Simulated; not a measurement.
# GaBiH2: the cost of one run

Program: an electronic-structure code. Level of theory: DFT PBE+D3(BJ), scalar-relativistic, plane waves, PAW. These are calculated values, not measurements.

**1. The structure to begin with**

It takes space group P3m1 (No. 156, trigonal). The conventional cell has a = 4.409 Å, b = 4.409 Å, c = 21.220 Å, α = 90.00°, β = 90.00°, γ = 120.00°. Bi (site symmetry 3m) has 1 H at 1.79 Å as nearest neighbours. Around H (site symmetry 3m) lie 1 Ga at 1.53 Å. H (site symmetry 3m) is surrounded by 1 Bi at 1.79 Å.

Structure file:

```cif
data_structure
_symmetry_space_group_name_H-M 'P3m1'
_symmetry_Int_Tables_number 156
_cell_length_a 4.4091
_cell_length_b 4.4091
_cell_length_c 21.2200
_cell_angle_alpha 90.000
_cell_angle_beta 90.000
_cell_angle_gamma 120.000
_cell_volume 357.25
loop_
_atom_site_label
_atom_site_type_symbol
_atom_site_symmetry_multiplicity
_atom_site_Wyckoff_symbol
_atom_site_fract_x
_atom_site_fract_y
_atom_site_fract_z
_atom_site_occupancy
Ga1 Ga 1 b 0.33333 0.66667 0.52733 1
Bi1 Bi 1 c 0.66667 0.33333 0.48492 1
H1 H 1 b 0.33333 0.66667 0.59943 1
H2 H 1 c 0.66667 0.33333 0.40057 1
```

Free-standing sheet.

**2. Relaxing the sheet and its cell in the plane**

The input, input.yaml:

```yaml
crystal:
  lattice:
    - [4.4091, 0.0, 0.0]
    - [-2.20455, 3.81839261, 0.0]
    - [0.0, 0.0, 21.22000018]
  atoms:
    - { symbol: Ga, position: [0.33333333, 0.66666667, 0.5273327045] }
    - { symbol: Bi, position: [0.66666667, 0.33333333, 0.4849198872] }
    - { symbol: H, position: [0.33333333, 0.66666667, 0.5994344992] }
    - { symbol: H, position: [0.66666667, 0.33333333, 0.4005655008] }
basis:
  ecutwfc: 420
  fft_grid_basis: typed
kpoints:
  mp_grid: { grid: [9, 9, 1] }
hamiltonian:
  xc: pbe
  dispersion: d3bj
scf:
  occupations: { method: gaussian, width: 0.05 }
output:
  forces: true
  eigenvalues: true
  stress: true
efield:
  axis: 3
  dipole_correction: true
  ramp_width: 0.04
relax:
  adjacent_minimum: "off"
  f_tol: 0.02
  max_steps: 60
  cell: { fix: [c, alpha, beta], stress_tol: 0.05 }
```

Command:

```
$ dft run input.yaml --threads 1 --pin off --max-ram 2211MiB --backend cpu --events-out ev --progress --plain --runs-dir out
```

**Question.** How long does this run take on 1 thread of Arm Neoverse V2, shared host, and how much memory does it need?

About 53 s, with a peak of 0.5 GiB.
